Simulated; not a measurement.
# Molecular dynamics of Th4H8S

input.yaml

```yaml
accuracy: low
crystal:
  lattice:
    - [5.798276, 0.0, 0.0]
    - [-2.899138, 5.805678, 0.0]
    - [0.0, 0.0, 17.395638]
  atoms:
    - { symbol: Th, position: [0.0, 0.0, 0.0574857] }
    - { symbol: H, position: [0.55548052, 0.97134849, 0.06644288] }
    - { symbol: H, position: [0.20417332, 0.9114611, 0.15018462] }
    - { symbol: Th, position: [0.30568392, 0.58206704, 0.17235928] }
    - { symbol: H, position: [0.35794993, 0.35099191, 0.08267733] }
    - { symbol: H, position: [0.97842929, 0.35792683, 0.07108828] }
    - { symbol: Th, position: [0.62148934, 0.25401619, 0.1625098] }
    - { symbol: H, position: [0.37535255, 0.33137832, 0.24897541] }
    - { symbol: H, position: [1.0198928, 0.31344907, 0.25186196] }
    - { symbol: Th, position: [0.99536318, 0.97402108, 0.25047029] }
    - { symbol: H, position: [-0.02480123, 0.59955173, 0.22878809] }
    - { symbol: H, position: [0.72003738, 0.69881959, 0.17869735] }
    - { symbol: S, position: [0.47829468, 0.93390871, 0.2916537] }
basis:
  ecutwfc: 420.0
kpoints:
  mp_grid: { grid: [2, 2, 1] }
hamiltonian:
  xc: pbe
scf:
  occupations: { method: fermi_dirac, width: 0.1 }
  lower_state_search: "off"
md:
  timestep: 0.5
  n_steps: 250
  ensemble: nvt_langevin
  temperature: 1000.0
  initial_velocities: maxwell_boltzmann
  seed: 185175
  friction: 0.02
  constraints: [{ sites: [0] }]
```

Run as:

```bash
$ dft run input.yaml --threads 1 --pin off --max-ram 3072MiB --backend cpu --events-out ev --progress --plain --runs-dir out
```

It goes on from the last frame of an earlier run, with new velocities.

Output, in part (step lines):

```
md step     0: t =     0.00 fs  T =  1000.0 K  F+E_penalty+E_count = -53967.00020956 eV  E_kin = 1.551120 eV  (10 SCF iters)
md step     1: t =     0.50 fs  T =   901.9 K  F+E_penalty+E_count = -53967.00332161 eV  E_kin = 1.399020 eV  (9 SCF iters)
md step     2: t =     1.00 fs  T =   944.9 K  F+E_penalty+E_count = -53966.99935580 eV  E_kin = 1.465706 eV  (8 SCF iters)
md step     3: t =     1.50 fs  T =  1021.8 K  F+E_penalty+E_count = -53966.98782507 eV  E_kin = 1.584881 eV  (8 SCF iters)
md step     4: t =     2.00 fs  T =   999.2 K  F+E_penalty+E_count = -53966.96586379 eV  E_kin = 1.549937 eV  (8 SCF iters)
md step     5: t =     2.50 fs  T =  1010.7 K  F+E_penalty+E_count = -53966.93513359 eV  E_kin = 1.567739 eV  (6 SCF iters)
md step     6: t =     3.00 fs  T =   992.2 K  F+E_penalty+E_count = -53966.90241690 eV  E_kin = 1.539087 eV  (6 SCF iters)
md step     7: t =     3.50 fs  T =   993.8 K  F+E_penalty+E_count = -53966.86770584 eV  E_kin = 1.541460 eV  (6 SCF iters)
[... lines left out ...]
md step   249: t =   124.50 fs  T =  1120.0 K  F+E_penalty+E_count = -53966.58604660 eV  E_kin = 1.737269 eV  (6 SCF iters)
md step   250: t =   125.00 fs  T =  1060.5 K  F+E_penalty+E_count = -53966.54859455 eV  E_kin = 1.644898 eV  (8 SCF iters)
```

The steps, from the saved trajectory:

```
time (fs)  T (K)  potential energy less start (eV)
      0.0   1000                             0.000
      4.0   1021                             0.171
      8.0    755                             0.349
     12.0    679                             0.293
     16.0    653                             0.176
     20.0    855                             0.027
     24.0    656                             0.337
     28.0    506                             0.471
     32.0    648                             0.354
     36.0    716                             0.213
     40.0    850                             0.415
     44.0    670                             0.481
     48.0    745                             0.427
     52.0    622                             0.572
     56.0    651                             0.731
     60.0    869                             0.450
     64.0    888                             0.444
     68.0    569                             0.997
     72.0    741                             0.851
     76.0    736                             0.619
     80.0   1015                             0.325
     84.0    930                             0.402
     88.0    982                             0.380
     92.0   1090                             0.300
     96.0    862                             0.309
    100.0    793                             0.301
    104.0    820                             0.351
    108.0    763                             0.243
    112.0    961                             0.001
    116.0    983                             0.292
    120.0    749                             0.684
    124.0   1051                             0.400
```

The run went to its last step. The mean temperature of the second half is 11 % below the set value. A run of 0.12 ps of so small a system gives no equilibrium averages. Limits of this set-up: coarse k mesh, thin slab, slab without dipole correction, low accuracy level.

Mean squared displacements from the first frame to the last: Th 0.02 Å², H 0.48 Å², S 0.05 Å².

Last frame:

```xyz
13
Lattice="5.7983 0.0000 0.0000 -2.8991 5.8057 0.0000 0.0000 0.0000 17.3956" Properties=species:S:1:pos:R:3
Th 0.000 0.000 1.000
H 0.710 5.179 1.132
H -1.589 5.662 2.590
Th -0.032 3.301 2.953
H 1.424 1.849 1.210
H 4.408 2.118 1.057
Th 3.075 1.468 2.934
H 0.917 1.745 4.058
H 4.606 1.621 4.354
Th 2.938 5.573 4.391
H -2.074 3.389 4.300
H 3.569 3.912 2.395
S 0.228 5.342 4.952
```

Time of the run: 19 min on 1 thread of Arm Neoverse V2, with other jobs on the host, peak memory 0.74 GiB.
